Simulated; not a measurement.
# InAg2B2: a trial structure relaxed, part 3 of 4

Aim: relax a trial structure of InAg2B2 and see where it ends.

DFT PBE, scalar-relativistic, plane waves, PAW. The steps go on from the part before.

### 4 Full relaxation

The end of the coarse run is made exact in the group found at a tolerance of 0.06 Å and reduced to its primitive cell.

input.yaml reads:

```yaml
crystal:
  lattice:
    - [-1.4580642666, 1.4580642666, 8.4574433888]
    - [1.4580642666, -1.4580642666, 8.4574433888]
    - [1.4580642666, 1.4580642666, -8.4574433888]
  atoms:
    - { symbol: In, position: [0.0, 0.0, 0.0] }
    - { symbol: Ag, position: [0.3659706168, 0.3659706168, 0.0] }
    - { symbol: Ag, position: [0.6340293832, 0.6340293832, 0.0] }
    - { symbol: B, position: [0.75, 0.25, 0.5] }
    - { symbol: B, position: [0.25, 0.75, 0.5] }
basis:
  ecutwfc: 420
kpoints:
  mp_grid: { grid: [18, 18, 18] }
hamiltonian:
  xc: pbe
scf:
  occupations: { method: gaussian, width: 0.1 }
output:
  forces: true
  stress: true
  eigenvalues: true
  write_density: true
  write_potential: true
  elf: true
  volumetric_format: npy
relax:
  adjacent_minimum: "off"
  f_tol: 0.01
  max_steps: 80
  cell: { stress_tol: 0.05 }
```

Started as:

```bash
dft run input.yaml --threads 1 --pin off --max-ram 2560MiB --backend cpu --events-out ev --progress --plain --runs-dir out
```

What it wrote:

```text
Warning: RAYON_NUM_THREADS=1 ignored (pool sized by the plan → 1); use --threads N
basis.fft_grid_basis auto: the FFT boxes are laid along the combinations [[1, -1, 0], [0, 1, 0], [1, 0, 1]] of the cell's own vectors, 4.124, 8.705 and 2.916 Å long. The dense box has 30×60×20 points. Along the cell's own vectors, as sized, it would have 60×60×60, 6.00 times as many. Of the 16 symmetry operations that the crystal satisfies within crystal.symmetry.tolerance (time reversal apart; of a slab, those that keep its plane) the dense box along the cell's own vectors carries 16, and the one as laid loses 14 of those. basis.fft_grid_basis: typed keeps the cell's own vectors: state it where this run's energies or levels are differenced outside the engine with another run's, or held beside a run that keeps those vectors. Those combinations have planes normal to reciprocal vector 3, as the cell's own vectors have. Each planar average written beside output.write_density, output.write_potential has a row for each plane of the box: 20. The volumetric files lie along those combinations, not along the cell's own vectors: a cube or XSF file states them, and fields.json those of NumPy files.
Engine: dft, x86_64-unknown-linux-gnu
Pseudopotentials: kind: paw
Pseudopotential: In, paw, valence charge 13, recommended cutoff 420 eV (normal), In.paw
Pseudopotential: Ag, paw, valence charge 19, recommended cutoff 420 eV (normal), Ag.paw
Pseudopotential: B, paw, valence charge 3, recommended cutoff 420 eV (normal), B.paw
Functional definition: PBE
  parameter kappa = 0.804
  parameter beta = 0.06672455060314922
  exchange = pbe_x(kappa = kappa, mu = beta*pi^2/3)
  correlation = pbe_c(beta = beta)
Crystal: 5 atoms, lattice volume = 71.920 Å³
Basis set: ecut = 420 eV, 1401 PW (Γ), FFT grids on a1−a2, a2, a1+a3, exchange–correlation on 60×120×40 points (8 copies of the dense FFT grid, shifted against one another)
Bands: 35, of which v1, the nominal top of the filled ones, is band 29 counted from 1 (28 counted from 0)
Symmetry: 16 space group operations
Space group: I4/mmm (ITA 139), of the structure as read, at distance tolerance 4.2e-5 Å
k-points: 480 of 5832
Non-local potential: In, projectors of the file, l = 0: 2, l = 1: 2, l = 2: 2, l = 3: 2
Non-local potential: Ag, projectors of the file, l = 0: 3, l = 1: 2, l = 2: 2, l = 3: 1
Non-local potential: B, projectors of the file, l = 0: 2, l = 1: 2, l = 2: 1
PAW form: soft (Blöchl's): semilocal exchange-correlation on the pseudo side does not see the compensation charge
PAW one-centre angular grid: In, 590 points (default); XC on 64 Gauss nodes
PAW one-centre angular grid: Ag, 590 points (default); XC on 64 Gauss nodes
PAW one-centre angular grid: B, 110 points (default); XC on 64 Gauss nodes
Initial density: superposition of atomic densities (neutral atoms: chi_scale 0, normalization atom), corrected by the library's trained network
Initial wavefunctions: pseudopotential atomic-orbital guess
Functional: x = pbe(κ = 0.804, μ = 0.2195149727645171), c = pbe(β = 0.06672455060314922)
SCF iter   1: F=—  HF=-21087.249675 eV  |F-HF|=—  |Δ(HF+E_count)|=         —  Δρ=5.50e-3  dr2=1.15e-1  ethr=1.77e-3  ⟨swp⟩=6.1  Hψ=60318  notcnv=0  defer=8
preconditioner: auto → Kerker (q_TF=auto, 2.625 Å⁻¹)  [metal: Δε(μ)=0.007 eV  Ē_g=11.384 eV  σ=0.100 eV  W_gap=0.04  n_scr=22 (ndim 8)  ℏωp=28.0 eV  f_vac=0.000  D(μ)=2.02/eV (n_scr^D=14)]
SCF iter   2: F=—  HF=-21087.240962 eV  |F-HF|=—  |Δ(HF+E_count)|=   8.71e-3  Δρ=2.50e-3  dr2=3.52e-2  ethr=2.02e-4  ⟨swp⟩=1.0  Hψ=20641  notcnv=0  defer=12
SCF iter   3: F=—  HF=-21087.237721 eV  |F-HF|=—  |Δ(HF+E_count)|=   3.24e-3  Δρ=9.67e-4  dr2=4.01e-3  ethr=6.17e-5  ⟨swp⟩=1.1  Hψ=16139  notcnv=0  defer=12
SCF iter   4: F=—  HF=-21087.237146 eV  |F-HF|=—  |Δ(HF+E_count)|=   5.75e-4  Δρ=3.43e-4  dr2=3.00e-4  ethr=7.03e-6  ⟨swp⟩=1.6  Hψ=16460  notcnv=0  defer=12
SCF iter   5: F=—  HF=-21087.237068 eV  |F-HF|=—  |Δ(HF+E_count)|=   7.82e-5  Δρ=1.14e-4  dr2=1.17e-5  ethr=5.26e-7  ⟨swp⟩=2.1  Hψ=22545  notcnv=0  defer=12
SCF iter   6: F=—  HF=-21087.237086 eV  |F-HF|=—  |Δ(HF+E_count)|=   1.86e-5  Δρ=3.32e-5  dr2=1.25e-6  ethr=2.06e-8  ⟨swp⟩=2.3  Hψ=24359  notcnv=0  defer=13
SCF iter   7: F=—  HF=-21087.237086 eV  |F-HF|=—  |Δ(HF+E_count)|=   1.50e-8  Δρ=1.20e-5  dr2=1.08e-7  ethr=2.19e-9  ⟨swp⟩=2.6  Hψ=24797  notcnv=0  defer=13
SCF iter   8: F=-21087.237086 eV  HF=-21087.237086 eV  |F-HF|=9.97e-10  |Δ(HF+E_count)|=   7.83e-9  Δρ=2.77e-6  dr2=3.97e-9  ethr=1.75e-10  ⟨swp⟩=11.4  Hψ=102582  notcnv=0
SCF 1 converged in 8 iterations: F = -21087.237086 eV  dr2 = 3.97e-9
relax step   1: F+E_penalty+E_count = -21087.23708640 eV  Δ(F+E_penalty+E_count) = +0.000e0 eV  max|allowed force component| = 1.049e-2 eV/Å  Δτ_max = 0.0000 Å  P = -0.090 GPa  Ω = 71.920 Å³  (8 SCF iters, dr2 threshold 1.00e-7 eV, accepted)
Crystal: 5 atoms, lattice volume = 71.983 Å³
Initial density: handed on by an earlier stage of this run
Initial wavefunctions: those handed on with the density
iter 1 solved again at ethr=1.16e-6 eV; its pass at ethr=3.10e-3 eV (dr2=6.64e-4 eV) is discarded
SCF iter   1: F=—  HF=-21087.237990 eV  |F-HF|=—  |Δ(HF+E_count)|=         —  Δρ=6.19e-4  dr2=6.59e-4  ethr=1.16e-6  ⟨swp⟩=2.0  Hψ=77129  notcnv=0
preconditioner: auto → Kerker (q_TF=auto, 2.624 Å⁻¹)  [metal: Δε(μ)=0.004 eV  Ē_g=11.443 eV  σ=0.100 eV  W_gap=0.02  n_scr=22 (ndim 8)  ℏωp=28.0 eV  f_vac=0.000  D(μ)=2.02/eV (n_scr^D=14)]
SCF iter   2: F=—  HF=-21087.237918 eV  |F-HF|=—  |Δ(HF+E_count)|=   7.19e-5  Δρ=3.19e-4  dr2=1.67e-4  ethr=1.16e-6  ⟨swp⟩=1.0  Hψ=16800  notcnv=0
SCF iter   3: F=—  HF=-21087.237905 eV  |F-HF|=—  |Δ(HF+E_count)|=   1.31e-5  Δρ=1.20e-4  dr2=1.93e-5  ethr=2.92e-7  ⟨swp⟩=2.3  Hψ=23378  notcnv=0
SCF iter   4: F=—  HF=-21087.237903 eV  |F-HF|=—  |Δ(HF+E_count)|=   2.64e-6  Δρ=3.60e-5  dr2=8.86e-7  ethr=3.39e-8  ⟨swp⟩=2.1  Hψ=22027  notcnv=0
SCF iter   5: F=-21087.237902 eV  HF=-21087.237902 eV  |F-HF|=2.04e-8  |Δ(HF+E_count)|=   1.31e-7  Δρ=7.35e-6  dr2=4.79e-8  ethr=6.73e-10  ⟨swp⟩=9.2  Hψ=109620  notcnv=0
SCF 2 converged in 5 iterations: F = -21087.237902 eV  dr2 = 4.79e-8
relax step   2: F+E_penalty+E_count = -21087.23790237 eV  Δ(F+E_penalty+E_count) = -8.160e-4 eV  max|allowed force component| = 1.991e-2 eV/Å  Δτ_max = 0.0066 Å  P = -0.031 GPa  Ω = 71.983 Å³  energy of the carried Pulay correction = -3.982e-5 eV  (5 SCF iters, dr2 threshold 3.83e-7 eV, accepted)
Crystal: 5 atoms, lattice volume = 71.904 Å³
iter 1 solved again at ethr=4.89e-8 eV; its pass at ethr=3.10e-3 eV (dr2=2.79e-5 eV) is discarded
SCF iter   1: F=—  HF=-21087.238085 eV  |F-HF|=—  |Δ(HF+E_count)|=         —  Δρ=1.89e-4  dr2=1.98e-5  ethr=4.89e-8  ⟨swp⟩=2.6  Hψ=76578  notcnv=0
preconditioner: auto → Kerker (q_TF=auto, 2.625 Å⁻¹)  [metal: Δε(μ)=0.001 eV  Ē_g=11.445 eV  σ=0.100 eV  W_gap=0.01  n_scr=22 (ndim 8)  ℏωp=28.0 eV  f_vac=0.000  D(μ)=1.99/eV (n_scr^D=14)]
SCF iter   2: F=—  HF=-21087.238091 eV  |F-HF|=—  |Δ(HF+E_count)|=   6.28e-6  Δρ=1.14e-4  dr2=9.86e-6  ethr=3.48e-8  ⟨swp⟩=1.0  Hψ=16800  notcnv=0
SCF iter   3: F=—  HF=-21087.238089 eV  |F-HF|=—  |Δ(HF+E_count)|=   1.87e-6  Δρ=1.69e-5  dr2=8.39e-7  ethr=1.73e-8  ⟨swp⟩=1.6  Hψ=18075  notcnv=0
SCF iter   4: F=—  HF=-21087.238089 eV  |F-HF|=—  |Δ(HF+E_count)|=   1.34e-7  Δρ=1.17e-5  dr2=1.50e-7  ethr=1.47e-9  ⟨swp⟩=2.6  Hψ=26870  notcnv=0
SCF iter   5: F=-21087.238089 eV  HF=-21087.238089 eV  |F-HF|=7.25e-9  |Δ(HF+E_count)|=   2.55e-8  Δρ=3.20e-6  dr2=1.28e-8  ethr=7.75e-11  ⟨swp⟩=7.7  Hψ=93313  notcnv=0
SCF 3 converged in 5 iterations: F = -21087.238089 eV  dr2 = 1.28e-8
relax step   3: F+E_penalty+E_count = -21087.23808909 eV  Δ(F+E_penalty+E_count) = -1.867e-4 eV  max|allowed force component| = 9.719e-3 eV/Å  Δτ_max = 0.0020 Å  P = +0.078 GPa  Ω = 71.904 Å³  energy of the carried Pulay correction = +1.031e-5 eV  (5 SCF iters, dr2 threshold 4.42e-8 eV, accepted)
Crystal: 5 atoms, lattice volume = 72.005 Å³
iter 1 solved again at ethr=4.12e-7 eV; its pass at ethr=3.10e-3 eV (dr2=2.35e-4 eV) is discarded
SCF iter   1: F=—  HF=-21087.238066 eV  |F-HF|=—  |Δ(HF+E_count)|=         —  Δρ=3.95e-4  dr2=2.46e-4  ethr=4.12e-7  ⟨swp⟩=2.5  Hψ=73517  notcnv=0
preconditioner: auto → Kerker (q_TF=auto, 2.624 Å⁻¹)  [metal: Δε(μ)=0.003 eV  Ē_g=11.437 eV  σ=0.100 eV  W_gap=0.02  n_scr=22 (ndim 8)  ℏωp=28.0 eV  f_vac=0.000  D(μ)=1.98/eV (n_scr^D=14)]
SCF iter   2: F=—  HF=-21087.238038 eV  |F-HF|=—  |Δ(HF+E_count)|=   2.79e-5  Δρ=1.34e-4  dr2=2.74e-5  ethr=4.12e-7  ⟨swp⟩=2.4  Hψ=23185  notcnv=0
SCF iter   3: F=—  HF=-21087.238029 eV  |F-HF|=—  |Δ(HF+E_count)|=   9.74e-6  Δρ=5.37e-5  dr2=2.93e-6  ethr=4.81e-8  ⟨swp⟩=1.0  Hψ=16824  notcnv=0
SCF iter   4: F=—  HF=-21087.238028 eV  |F-HF|=—  |Δ(HF+E_count)|=   5.15e-7  Δρ=1.74e-5  dr2=1.92e-7  ethr=5.14e-9  ⟨swp⟩=1.6  Hψ=17874  notcnv=0
SCF iter   5: F=-21087.238028 eV  HF=-21087.238028 eV  |F-HF|=1.54e-8  |Δ(HF+E_count)|=   3.28e-8  Δρ=4.14e-6  dr2=1.99e-8  ethr=5.05e-11  ⟨swp⟩=7.7  Hψ=93276  notcnv=0
SCF 4 converged in 5 iterations: F = -21087.238028 eV  dr2 = 1.99e-8
relax step   4: F+E_penalty+E_count = -21087.23802817 eV  Δ(F+E_penalty+E_count) = +6.092e-5 eV  max|allowed force component| = 6.434e-3 eV/Å  Δτ_max = 0.0018 Å  P = -0.091 GPa  Ω = 72.005 Å³  energy of the carried Pulay correction = -5.397e-5 eV  (5 SCF iters, dr2 threshold 2.88e-8 eV, accepted)
Crystal: 5 atoms, lattice volume = 71.947 Å³
iter 1 solved again at ethr=1.08e-7 eV; its pass at ethr=3.10e-3 eV (dr2=6.18e-5 eV) is discarded
SCF iter   1: F=—  HF=-21087.238089 eV  |F-HF|=—  |Δ(HF+E_count)|=         —  Δρ=1.95e-4  dr2=6.54e-5  ethr=1.08e-7  ⟨swp⟩=2.6  Hψ=75277  notcnv=0
preconditioner: auto → Kerker (q_TF=auto, 2.624 Å⁻¹)  [metal: Δε(μ)=0.002 eV  Ē_g=11.439 eV  σ=0.100 eV  W_gap=0.01  n_scr=22 (ndim 8)  ℏωp=28.0 eV  f_vac=0.000  D(μ)=1.98/eV (n_scr^D=14)]
SCF iter   2: F=—  HF=-21087.238094 eV  |F-HF|=—  |Δ(HF+E_count)|=   4.55e-6  Δρ=6.51e-5  dr2=7.44e-6  ethr=1.08e-7  ⟨swp⟩=2.1  Hψ=22395  notcnv=0
SCF iter   3: F=—  HF=-21087.238088 eV  |F-HF|=—  |Δ(HF+E_count)|=   5.93e-6  Δρ=2.54e-5  dr2=7.64e-7  ethr=1.31e-8  ⟨swp⟩=1.0  Hψ=16825  notcnv=0
SCF iter   4: F=—  HF=-21087.238088 eV  |F-HF|=—  |Δ(HF+E_count)|=   1.36e-7  Δρ=8.82e-6  dr2=5.61e-8  ethr=1.34e-9  ⟨swp⟩=1.7  Hψ=18112  notcnv=0
SCF iter   5: F=-21087.238088 eV  HF=-21087.238088 eV  |F-HF|=4.87e-9  |Δ(HF+E_count)|=   9.08e-9  Δρ=2.11e-6  dr2=6.03e-9  ethr=5.48e-11  ⟨swp⟩=7.2  Hψ=89673  notcnv=0
SCF 5 converged in 5 iterations: F = -21087.238088 eV  dr2 = 6.03e-9
relax step   5: F+E_penalty+E_count = -21087.23808752 eV  Δ(F+E_penalty+E_count) = -5.935e-5 eV  max|allowed force component| = 8.543e-5 eV/Å  Δτ_max = 0.0006 Å  P = -0.000 GPa  Ω = 71.947 Å³  energy of the carried Pulay correction = -1.704e-5 eV  (5 SCF iters, dr2 threshold 3.13e-8 eV, accepted)
Initial wavefunctions: pseudopotential atomic-orbital guess (no wavefunctions were taken with the density)
iter 1 solved again at ethr=1.38e-8 eV; its pass at ethr=3.10e-3 eV (dr2=7.84e-6 eV) is discarded
SCF iter   1: F=—  HF=-21087.238122 eV  |F-HF|=—  |Δ(HF+E_count)|=         —  Δρ=1.59e-5  dr2=3.13e-8  ethr=1.38e-8  ⟨swp⟩=3.9  Hψ=106258  notcnv=0
preconditioner: auto → Kerker (q_TF=auto, 2.624 Å⁻¹)  [metal: Δε(μ)=0.003 eV  Ē_g=11.440 eV  σ=0.100 eV  W_gap=0.02  n_scr=22 (ndim 8)  ℏωp=28.0 eV  f_vac=0.000  D(μ)=1.98/eV (n_scr^D=14)]
SCF iter   2: F=—  HF=-21087.238128 eV  |F-HF|=—  |Δ(HF+E_count)|=   5.77e-6  Δρ=8.41e-6  dr2=9.26e-9  ethr=5.49e-11  ⟨swp⟩=2.1  Hψ=29907  notcnv=0
SCF iter   3: F=—  HF=-21087.238128 eV  |F-HF|=—  |Δ(HF+E_count)|=   3.26e-8  Δρ=7.99e-7  dr2=6.29e-10  ethr=1.62e-11  ⟨swp⟩=2.0  Hψ=24337  notcnv=0
SCF iter   4: F=—  HF=-21087.238128 eV  |F-HF|=—  |Δ(HF+E_count)|=  6.91e-11  Δρ=3.12e-7  dr2=1.70e-10  ethr=1.10e-12  ⟨swp⟩=2.4  Hψ=25866  notcnv=0
SCF iter   5: F=-21087.238128 eV  HF=-21087.238128 eV  |F-HF|=1.09e-11  |Δ(HF+E_count)|=  2.91e-11  Δρ=9.49e-8  dr2=1.45e-11  ethr=1.00e-12  ⟨swp⟩=6.0  Hψ=71664  notcnv=0
SCF 6 converged in 5 iterations: F = -21087.238128 eV  dr2 = 1.45e-11
relax step   6: F+E_penalty+E_count = -21087.23812762 eV  Δ(F+E_penalty+E_count) = -4.009e-5 eV  max|allowed force component| = 6.826e-5 eV/Å  Δτ_max = 0.0000 Å  P = +0.000 GPa  Ω = 71.947 Å³  stress off target by 5.40e-3 GPa  SCF on the basis re-selected at this cell (its energy is not comparable with the rows above)  (5 SCF iters)
basis re-selected at this cell: Δ(F+E_penalty+E_count) = -4.009e-5 eV, ΔP = +0.000 GPa vs the last step (what re-selecting the basis moved, of the pressure what is left beyond the Pulay correction that the steps carried, after the strain that the cell walked since its last selection, with what the two solves' SCF thresholds leave and, on support functions, any second-order correction that the steps lacked; it is no measure of the basis error at this ecutwfc). This SCF's stress stands 5.40e-3 GPa from its target on what of the cell is left free (relax.cell.stress_tol is 5.00e-2 GPa) and its largest allowed force component is 6.83e-5 eV/Å (relax.f_tol is 1.00e-2 eV/Å): within both
SCF converged after 5 iterations
Free energy (F): -21087.238128 eV
Harris-Foulkes:  -21087.238128 eV  (|F-HF|=1.09e-11)
Internal energy: -21087.228220 eV  (E = F + TS)
E sigma→0 (E₀):  -21087.233174 eV
Entropy (-TS):   -0.009908 eV (-1.982 meV/atom)
Fermi energy:    14.464667 eV
--- Per-component energies (eV) ---
  E_band       = -531.411348
  E_kinetic    = 1382.421897
  E_local      = -6333.332376  (includes V_loc(G=0)·N_el)
  E_nonlocal   = 549.906847
  E_hartree    = 2819.759387
  E_xc         = -647.361136
  E_vxc        = -643.100648  (∫ρ·V_xc dr)
  E_paw        = -12113.074515  (= ΣΔE_a)
  E_vpaw       = -1126.826605  (= ΣTr[D̂ρ^β])
  E_aug_tail   = 0.000647  (compensation charges beyond the density's cutoff)
  E_ewald      = -6745.548971
  E_smearing   = -0.009908  (= −TS)
  E_closure    = 0.000000  (closes the sum)
  Σ components = -21087.238128   (vs F -21087.238128, Δ=0.00e0)
--- Forces (eV/Å), atoms counted from 1 ---
  atom   1  In    -0.00000000     0.00000000     0.00000000
  atom   2  Ag     0.00000000    -0.00000000    -0.00006826
  atom   3  Ag    -0.00000000     0.00000000     0.00006826
  atom   4  B     -0.00000000     0.00000000     0.00000000
  atom   5  B     -0.00000000    -0.00000000     0.00000000
  max |Σ_I F_I| component: 1.73e-18 eV/Å
--- Stress (GPa, compression-positive) ---
       -0.002080       0.000000       0.000000
        0.000000      -0.002080      -0.000000
        0.000000       0.000000       0.005400
  P = ⅓ Tr σ = 0.0004 GPa (0.004 kbar)
--- Band table (eV; the first three rows and the last of 480) ---
  k-point 0: bands = ["-78.3377", "-78.3377", "-41.8537", "-41.8532", "-41.7455", "-41.7455", "-41.7455", "-41.7455", "-1.1709", "-0.7602", "-0.2817", "-0.2817", "-0.1630", "2.1148", "4.9361", "7.0512", "8.0463", "8.0536", "8.3405", "8.7023", "9.4078", "9.4078", "9.6842", "9.6842", "10.3151", "10.3166", "11.4433", "14.4236", "14.4236", "15.5511", "19.4360", "20.7659", "22.8030", "22.8030", "23.0192"]
  k-point 1: bands = ["-78.3374", "-78.3374", "-41.8532", "-41.8528", "-41.7478", "-41.7477", "-41.7477", "-41.7477", "-1.1384", "-0.7398", "-0.2960", "-0.2922", "-0.1813", "2.2017", "5.0311", "7.1771", "8.0914", "8.1053", "8.3988", "8.7168", "9.2744", "9.3596", "9.6439", "9.6969", "10.2683", "10.2695", "11.6840", "14.2141", "14.2927", "15.5949", "19.7216", "20.5332", "22.1444", "22.2114", "23.2277"]
  k-point 2: bands = ["-78.3365", "-78.3365", "-41.8520", "-41.8515", "-41.7542", "-41.7542", "-41.7540", "-41.7539", "-1.0430", "-0.6831", "-0.3355", "-0.3225", "-0.2359", "2.4602", "5.3171", "7.5391", "8.2186", "8.2588", "8.5633", "8.7475", "9.0196", "9.2298", "9.5286", "9.7384", "10.1296", "10.1327", "12.2141", "13.7778", "13.9772", "15.7351", "19.8514", "20.4886", "20.9856", "21.0660", "23.5190"]
  k-point 479: bands = ["-78.3377", "-78.3377", "-41.8536", "-41.8533", "-41.7455", "-41.7455", "-41.7455", "-41.7455", "-1.1709", "-0.7600", "-0.2817", "-0.2817", "-0.1631", "2.1565", "4.6208", "8.0157", "8.0453", "8.0546", "8.0757", "8.9904", "9.3682", "9.3682", "9.7316", "9.7316", "10.0429", "10.3131", "10.3186", "14.4005", "14.4005", "17.9565", "19.4088", "19.4362", "20.7671", "23.0794", "23.0794"]
--- Relaxed structure (5 steps of the walk, 5 accepted, 1 SCFs on fresh bases) ---
  F+E_penalty+E_count = -21087.23812762 eV   max|allowed force component| = 6.826e-5 eV/Å   (the final SCF, on the basis selected at the relaxed cell)
  cell:  # Å, volume = 71.9472 Å³
    - [-1.4538446689238511, 1.4538446689238511, 8.509774796857217]
    - [1.4538446689238511, -1.4538446689238511, 8.509774796857217]
    - [1.4538446689238511, 1.4538446689238511, -8.509774796857217]
  atoms:
    - { symbol: In, position: [-1.0255602055072943e-20, -1.0255602055072974e-20, -3.1525723623789363e-35] }
    - { symbol: Ag, position: [0.36577269033959275, 0.36577269033959275, -1.993164561599676e-35] }
    - { symbol: Ag, position: [0.6342273096604071, 0.6342273096604071, -8.506285458306578e-36] }
    - { symbol: B, position: [0.7499999999999999, 0.24999999999999997, 0.49999999999999994] }
    - { symbol: B, position: [0.24999999999999997, 0.7499999999999999, 0.49999999999999994] }
```

Wall time 11 min (1 thread of Intel Xeon at 2.70GHz, shared host); peak memory 1.1 GiB.

The steps of the relaxation:

| step | E - E(step 1) (eV/cell) | largest force component (eV/Å) | pressure (GPa) | volume (Å³) |
| --- | --- | --- | --- | --- |
| 1 | 0.0000 | 0.0105 | -0.09 | 71.92 |
| 2 | -0.0008 | 0.0199 | -0.03 | 71.98 |
| 3 | -0.0010 | 0.0097 | 0.08 | 71.90 |
| 4 | -0.0009 | 0.0064 | -0.09 | 72.01 |
| 5 | -0.0010 | 0.0001 | 0.00 | 71.95 |
| 6 | -0.0010 | 0.0001 | 0.00 | 71.95 |

Step 1 is the start. Step 6 repeats the geometry before it on a plane-wave basis chosen anew for that cell, so its energy need not be comparable with the rows above.

Lengths and angles in the start's conventional setting:

|  | before | after | change |
| --- | --- | --- | --- |
| a (Å) | 2.916 | 2.908 | -0.3 % |
| b (Å) | 2.916 | 2.908 | -0.3 % |
| c (Å) | 16.915 | 17.020 | +0.6 % |
| volume (Å³/atom) | 14.38 | 14.39 | 0.0 % |
| shortest distance (Å) | 2.062 | 2.056 | -0.3 % |
| space group (0.01 Å) | I4/mmm | I4/mmm | same |

The run keeps the 16 symmetry operations of the start, so it could not have lowered the symmetry.

Axes a, b and c in the maps are those of this run's conventional cell (a, b, c = 2.908, 2.908, 17.020 Å).

Density in a lattice plane of the grid's cell (edges 2.91 and 17.02 Å, at 0.000 of the third edge), which holds In and Ag and B.

Values in e/Å³, 12 rows by 6 columns:
```
 0.15  0.15  0.15  0.15  0.15  0.15
 0.07  0.09  0.17  0.21  0.17  0.09
 0.21  0.34  0.60  0.28  0.60  0.34
 7.36  3.13  0.46  0.21  0.46  3.13
 1.49  0.73  0.23  0.15  0.23  0.73
 0.09  0.12  0.19  0.23  0.19  0.12
 1.49  0.73  0.23  0.15  0.23  0.73
 7.36  3.13  0.46  0.21  0.46  3.13
 0.21  0.34  0.60  0.28  0.60  0.34
 0.07  0.09  0.17  0.21  0.17  0.09
 0.15  0.15  0.15  0.15  0.15  0.15
13.03  5.38  0.66  0.24  0.66  5.38
```
Columns run along the first of these edges and rows up along the second, over one cell in 6 and 12 even steps from the bottom left corner. Atoms in the plane (fractional): In at (0.00, 0.00), Ag at (0.00, 0.37), Ag at (0.00, 0.63), B at (0.50, 0.75), B at (0.50, 0.25).

ELF in the same plane.

Values, 12 rows by 6 columns:
```
0.25 0.26 0.25 0.24 0.25 0.26
0.06 0.11 0.21 0.25 0.21 0.11
0.19 0.48 0.40 0.00 0.40 0.48
0.59 0.44 0.22 0.25 0.22 0.44
0.37 0.27 0.19 0.24 0.19 0.27
0.14 0.21 0.31 0.32 0.31 0.21
0.37 0.27 0.19 0.24 0.19 0.27
0.59 0.44 0.22 0.25 0.22 0.44
0.19 0.48 0.40 0.00 0.40 0.48
0.06 0.11 0.21 0.25 0.21 0.11
0.25 0.26 0.25 0.24 0.25 0.26
0.00 0.07 0.25 0.32 0.25 0.07
```
Columns run along the first of these edges and rows up along the second, over one cell in 6 and 12 even steps from the bottom left corner. Atoms in the plane (fractional): In at (0.00, 0.00), Ag at (0.00, 0.37), Ag at (0.00, 0.63), B at (0.50, 0.75), B at (0.50, 0.25).

Both are smooth fields of the valence electrons: close to the nuclei they are not physical.

Outside the cores ELF peaks at 0.80 on the B–B line, 0.9 Å from B.

(Continued in part 4 of 4.)
